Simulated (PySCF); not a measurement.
# triplet CBr2F2 at 5 levels

We compute a comparison of 5 runs (U-r2SCAN/cc-pVDZ, U-revPBE/cc-pVDZ, UM06-2X/cc-pVDZ, UPBE/cc-pVDZ, UTPSS/cc-pVDZ) of triplet CBr2F2. Input form: a Python script.

The results are computed with PySCF 2.14.0.

1 further run of the same task is left out (set aside as unsound or not needed).

### 1 The structure to begin with

The species is CBr2F2 (5 atoms), meant as a triplet with charge 0. As SMILES of the parent species, `FC(F)(Br)Br`. Geometry: relaxed at PBE0-D4/def2-TZVP. That shape belongs to the parent species and isn't relaxed for this state.

Bond lengths: F1–C2 1.324 Å, C2–F3 1.324 Å, C2–Br4 1.933 Å, C2–Br5 1.933 Å. Angles: F1–C2–F3 108.1°, F1–C2–Br4 109.2°, F1–C2–Br5 109.2°, F3–C2–Br4 109.2°, F3–C2–Br5 109.2°, Br4–C2–Br5 111.7°.

### 2 The energy at U-r2SCAN/cc-pVDZ (run 1)

Input file job.py:

```python
from pyscf import gto, dft

molecule = gto.M(
    atom=[
    ('F', (-0.970400, -0.113400, 0.986300)),
    ('C', (0.004800, -0.087600, 0.090900)),
    ('F', (0.914800, -0.981400, 0.446600)),
    ('Br', (-0.709300, -0.561200, -1.642100)),
    ('Br', (0.810000, 1.669900, 0.077000)),
],
    max_memory=1860,
    basis='cc-pvdz',
    spin=2,
    verbose=3,
)

calc0 = dft.UKS(molecule)
calc0.xc = 'r2scan'
calc0.grids.level = 5
calc0.conv_tol = 1e-10
calc0.kernel()
if not calc0.converged:
    calc0 = calc0.newton().run(calc0.mo_coeff, calc0.mo_occ)

etot = calc0.e_tot
print('E = %.10f Eh' % etot)
```

Run with:

```bash
$ OMP_NUM_THREADS=1 python job.py
```

What it wrote:

```text
WARN: HOMO -0.0705236789962163 >= LUMO -0.299853645912536

WARN: HOMO -0.143393565574302 >= LUMO -0.282870747400523

WARN: HOMO -0.0943379238459281 >= LUMO -0.26276993037661

WARN: HOMO -0.104535480087904 >= LUMO -0.270128199737442

WARN: HOMO -0.105437409220682 >= LUMO -0.267443787793574

WARN: HOMO -0.104374247506407 >= LUMO -0.267015697118222

WARN: HOMO -0.104469845475403 >= LUMO -0.267019828889516

WARN: HOMO -0.104806347731451 >= LUMO -0.267062494560164

WARN: HOMO -0.104865471459856 >= LUMO -0.267060926132631

WARN: HOMO -0.104862626720457 >= LUMO -0.267052514874889

WARN: HOMO -0.10486439805476 >= LUMO -0.267059416935121

WARN: HOMO -0.104863523491691 >= LUMO -0.267058452378736

WARN: HOMO -0.10486315956219 >= LUMO -0.267058041871771

WARN: HOMO -0.104863596738944 >= LUMO -0.267058848507644

converged SCF energy = -5385.73926165443  <S^2> = 2.0049283  2S+1 = 3.0032838
E = -5385.7392616544 Eh
```

Run time: 1.7 min. Hardware: 1 thread of Arm Neoverse V1, shared host; peak memory 0.56 GiB.

### 3 A single-point energy at U-revPBE/cc-pVDZ (run 2)

Input file input.xyz:

```xyz
5
CBr2F2
F     -0.970400    -0.113400     0.986300
C      0.004800    -0.087600     0.090900
F      0.914800    -0.981400     0.446600
Br    -0.709300    -0.561200    -1.642100
Br     0.810000     1.669900     0.077000
```

Input file input.py:

```python
from pyscf import gto, dft

mol = gto.M(
    atom='input.xyz',
    verbose=4,
    spin=2,
    charge=0,
    max_memory=1860,
    basis='cc-pvdz',
)

mf = dft.UKS(mol, xc='revpbe')
mf.grids.level = 5
mf.conv_tol = 1e-10
mf.kernel()
if not mf.converged:
    mf = mf.newton().run(mf.mo_coeff, mf.mo_occ)

energy = mf.e_tot
print('E = %.10f Eh' % energy)
```

Run with:

```bash
$ OMP_NUM_THREADS=1 python input.py
```

What it wrote:

```text
PySCF version 2.14.0

[... 62 lines left out ...]
[... the frontier-level lines of each cycle are left out ...]
[... 11 lines left out ...]
[... 11 lines left out ...]
[... 11 lines left out ...]
[... 11 lines left out ...]
[... 11 lines left out ...]
[... 1 line left out ...]
cycle= 12 E= -5385.35216107055  delta_E= 1.09e-11  |g|= 2.29e-05  |ddm|= 3.8e-05


cycle= 13 E= -5385.35216107073  delta_E= -1.8e-10  |g|= 5.25e-06  |ddm|= 2.12e-05


cycle= 14 E= -5385.35216107074  delta_E= -4.55e-12  |g|= 1.3e-06  |ddm|= 6.89e-06


Extra cycle  E= -5385.35216107074  delta_E= -6.37e-12  |g|= 2.43e-06  |ddm|= 2.84e-06
converged SCF energy = -5385.35216107074  <S^2> = 2.0023392  2S+1 = 3.0015591
E = -5385.3521610707 Eh
```

It took 56 s on 1 thread of Arm Neoverse V1, shared host; peak memory 0.55 GiB.

Runs 3 to 4 aren't shown in full; the table further down has their settings and results.

### 4 The energy at UTPSS/cc-pVDZ (run 5)

Input file geometry.xyz:

```xyz
5
CBr2F2
F     -0.970400    -0.113400     0.986300
C      0.004800    -0.087600     0.090900
F      0.914800    -0.981400     0.446600
Br    -0.709300    -0.561200    -1.642100
Br     0.810000     1.669900     0.077000
```

Input file calc.py:

```python
from pyscf import gto, dft

molecule = gto.Mole()
molecule.atom = 'geometry.xyz'
molecule.basis = 'cc-pvdz'
molecule.spin = 2
molecule.verbose = 3
molecule.max_memory = 1860
molecule.build()

calc0 = dft.UKS(molecule, xc='tpss')
calc0.grids.level = 5
calc0.conv_tol = 1e-10
calc0.kernel()
if not calc0.converged:
    calc0 = calc0.newton().run(calc0.mo_coeff, calc0.mo_occ)

e_final = calc0.e_tot
print('Final energy', e_final)
```

Run with:

```bash
$ OMP_NUM_THREADS=1 python calc.py
```

What it wrote:

```text
WARN: HOMO -0.0733231006367467 >= LUMO -0.289681108462764

WARN: HOMO -0.135215035791509 >= LUMO -0.264201787336244

WARN: HOMO -0.08947360703695 >= LUMO -0.244326496064247

WARN: HOMO -0.084855369702308 >= LUMO -0.259298962920387

WARN: HOMO -0.0996284624034622 >= LUMO -0.264947642628718

WARN: HOMO -0.0959231458674923 >= LUMO -0.26246679754929

WARN: HOMO -0.0963228135207093 >= LUMO -0.262693301715774

WARN: HOMO -0.096488009110149 >= LUMO -0.262827793597188

WARN: HOMO -0.0966019683840713 >= LUMO -0.262839128788291

WARN: HOMO -0.096590107440008 >= LUMO -0.262815280475388

WARN: HOMO -0.0965914445752141 >= LUMO -0.26282447832647

WARN: HOMO -0.0965903324345501 >= LUMO -0.262821299184137

WARN: HOMO -0.0965907255842255 >= LUMO -0.262821860064284

WARN: HOMO -0.0965913686062585 >= LUMO -0.262822429978545

WARN: HOMO -0.096591085437753 >= LUMO -0.262822345281076

converged SCF energy = -5385.70954413206  <S^2> = 2.002988  2S+1 = 3.0019913
Final energy -5385.709544132057
```

It took 1.8 min on 1 thread of Arm Neoverse V1, shared host; peak memory 0.56 GiB.

### 5 Overview of the runs

| run | level | energy (Eh) | dipole moment (D) | HOMO energy (eV) | ⟨S²⟩ | wall time |
| --- | --- | --- | --- | --- | --- | --- |
| 1 | U-r2SCAN/cc-pVDZ | -5385.739262 | 0.18 | -2.85 | 2.005 | 1.7 min |
| 2 | U-revPBE/cc-pVDZ | -5385.352161 | 0.09 | -2.38 | 2.002 | 56 s |
| 3 | UM06-2X/cc-pVDZ | -5385.861604 | 0.30 | -4.65 | 2.006 | 2.4 min |
| 4 | UPBE/cc-pVDZ | -5384.871378 | 0.11 | -2.41 | 2.002 | 55 s |
| 5 | UTPSS/cc-pVDZ | -5385.709544 | 0.13 | -2.63 | 2.003 | 1.8 min |

### 6 What came out

```
                                 quantity           value
                      run 5: total energy  -5385.70954 Eh
                     run 5: dipole moment          0.13 D
run 5: HOMO energy (highest over α and β)        -2.63 eV
                              run 5: ⟨S²⟩           2.003
```

The dipole moment (its size) runs from 0.09 D (U-revPBE/cc-pVDZ) to 0.30 D (UM06-2X/cc-pVDZ). Totals of different functionals can't be ranked against each other. All runs together took 7.7 min, the longest 2.4 min.
